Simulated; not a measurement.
# CdTeSe3: what a guessed cell relaxes into

Aim: relax a trial structure of CdTeSe3 and see where it ends.

Method: DFT PBE, scalar-relativistic, plane waves, PAW.

## Step 1: The structure to begin with

Symmetry: P6/mmm, No. 191, hexagonal system. The conventional cell has a = 4.429 Å, b = 4.429 Å, c = 8.477 Å, α = 90.00°, β = 90.00°, γ = 120.00°. Around Cd (site symmetry 6/mmm) lie 6 Se at 2.21 Å. Around Te (site symmetry 6/mmm) lie 2 Cd at 4.24 Å. Around Se (site symmetry mmm) lie 2 Cd at 2.21 Å and 4 Se at 2.21 Å.

As a file:

```cif
data_structure
_symmetry_space_group_name_H-M 'P6/mmm'
_symmetry_Int_Tables_number 191
_cell_length_a 4.4293
_cell_length_b 4.4293
_cell_length_c 8.4767
_cell_angle_alpha 90.000
_cell_angle_beta 90.000
_cell_angle_gamma 120.000
_cell_volume 144.02
loop_
_atom_site_label
_atom_site_type_symbol
_atom_site_symmetry_multiplicity
_atom_site_Wyckoff_symbol
_atom_site_fract_x
_atom_site_fract_y
_atom_site_fract_z
_atom_site_occupancy
Cd1 Cd 1 b 0.00000 0.00000 0.50000 1
Te1 Te 1 a 0.00000 0.00000 0.00000 1
Se1 Se 3 g 0.50000 0.00000 0.50000 1
```

The cell is invented: random cell by space group and Wyckoff sites (P6/mmm, No. 191). Lengths come from tabulated atomic sizes and are only a guess.

## Step 2: Probe: one point on a coarse mesh

input.yaml reads:

```yaml
crystal:
  lattice:
    - [4.42931158, 0.0, 0.0]
    - [-2.21465579, 3.83589635, 0.0]
    - [0.0, 0.0, 8.47674079]
  atoms:
    - { symbol: Cd, position: [0.0, 0.0, 0.5] }
    - { symbol: Te, position: [0.0, 0.0, 0.0] }
    - { symbol: Se, position: [0.5, 0.0, 0.5] }
    - { symbol: Se, position: [0.0, 0.5, 0.5] }
    - { symbol: Se, position: [0.5, 0.5, 0.5] }
basis:
  ecutwfc: 420
kpoints:
  mp_grid: { grid: [6, 6, 2] }
hamiltonian:
  xc: pbe
scf:
  occupations: { method: gaussian, width: 0.1 }
  lower_state_search: "off"
output:
  forces: true
  stress: true
  eigenvalues: true
```

Started as:

```
dft run input.yaml --threads 1 --pin off --max-ram 2560MiB --backend cpu --events-out ev --progress --plain --runs-dir out
```

What it wrote (excerpt; [...] marks lines left out):

```text
[...]
SCF converged after 10 iterations
Free energy (F): -31622.158021 eV
[...]
E sigma→0 (E₀):  -31622.148527 eV
Entropy (-TS):   -0.018986 eV (-3.797 meV/atom)
Fermi energy:    7.931776 eV
[...]
--- Forces (eV/Å), atoms counted from 1 ---
  atom   1  Cd     0.00000000    -0.00000000     0.00000000
  atom   2  Te     0.00000000     0.00000000     0.00000000
  atom   3  Se     0.00000000    -0.00000000     0.00000000
  atom   4  Se     0.00000000    -0.00000000     0.00000000
  atom   5  Se     0.00000000     0.00000000     0.00000000
[...]
--- Stress (GPa, compression-positive) ---
       93.667332       0.000000       0.000000
        0.000000      93.667332       0.000000
        0.000000       0.000000      -2.554632
  P = ⅓ Tr σ = 61.5933 GPa (615.933 kbar)
--- Band table (eV; the first three rows and the last of 14) ---
[...]
```

It took 2.4 s on 1 thread of AMD EPYC 9R45 (Zen 5), shared host; peak memory 0.51 GiB.

From the probe: pressure 61.6 GPa, largest force 0.00 eV/Å, gap on this mesh none (metal). A cheap, loose relaxation comes first.

[end of part 1 of 3]
